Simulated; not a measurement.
Task: a single point in a Gaussian basis of CH7B2NOSi, SMILES O[SiH2]N1BCB1, with the program, Python API. Give the script and its output. Settings: Hartree-Fock, 6-31G basis, multiplicity 1.

Contents of `ch7b2nosi.xyz`:
```text
13

O    -2.13150    0.05720    1.73970
Si   -0.56860   -0.37140    1.38520
N     0.09360    0.71650    0.11570
B     1.58690    0.20300   -0.25170
C     0.87430   -0.09120   -1.68030
B    -0.55460    0.42410   -1.20650
H    -2.07800    1.03670    2.05700
H    -0.51390   -1.74810    0.91390
H     0.24250   -0.25030    2.65620
H     2.56340    0.06250    0.30350
H     1.29730    0.55680   -2.43680
H     0.89720   -1.15600   -1.90180
H    -1.68810    0.52550   -1.67930
```

`energy_ch7b2nosi.py`
```python
"""Single point of CH7B2NOSi."""

from pathlib import Path

import dft

BASIS = "6-31G"
FUNCTIONAL = "HF"

geometry = dft.Crystal.molecule_from_extxyz("ch7b2nosi.xyz")

calc = (
    geometry.calculation()
    .basis(gaussian=BASIS)
    .functional(FUNCTIONAL)
    .accuracy("high")
    .orbitals()
)
done = calc.run(runs_dir="runs")
summary = done.report

for key in ("converged", "free_energy_ev", "reference_energy_ev", "n_frozen", "n_occupied", "n_virtual"):
    print(f"{key:22s} {summary[key]}")

state = summary["mean_field"]["state"]
print(f"mean field: {state['energy']['hartree']:.7f} Ha, <S^2> = {abs(state['spin_squared']):.4f}, stability: {state.get('stability', {}).get('kind')}")

lines = Path(summary["orbitals_path"]).read_text().splitlines()
field_of = lambda key: [line.split("=")[1].strip() for line in lines if line.startswith(key)]
orbitals = [(27.211386 * float(e), s, float(n)) for e, s, n in zip(field_of("Ene="), field_of("Spin="), field_of("Occup="))]
homo = max(e for e, _, n in orbitals if n > 0.5)
lumo = min(e for e, _, n in orbitals if n < 0.5)
print(f"HOMO {homo:.3f} eV, LUMO {lumo:.3f} eV, gap {lumo - homo:.3f} eV")
```

Output of `python energy_ch7b2nosi.py`:
```text
converged              True
free_energy_ev         -13861.264621075134
reference_energy_ev    -13861.264621075134
n_frozen               0
n_occupied             [26, 26]
n_virtual              [46, 46]
mean field: -509.3920793 Ha, <S^2> = 0.0000, stability: minimum
HOMO -9.525 eV, LUMO 2.051 eV, gap 11.576 eV
```

These settings explore the input space; basis and method may be short of convergence. The geometry is a force-field or estimated start, not a minimum of this method, and the basis set is short of its limit. Levels such as HOMO and LUMO are orbital energies: in Hartree-Fock the gap is too wide and the LUMO hangs on the basis. It ran for 3.7 s on 1 thread of Arm Neoverse V1, on a shared host, peak memory 0.27 GiB.

(A comment or docstring line of the script was reworded after the run, the code is as it ran; lines on the test bed's own set-up are left out of the output.)
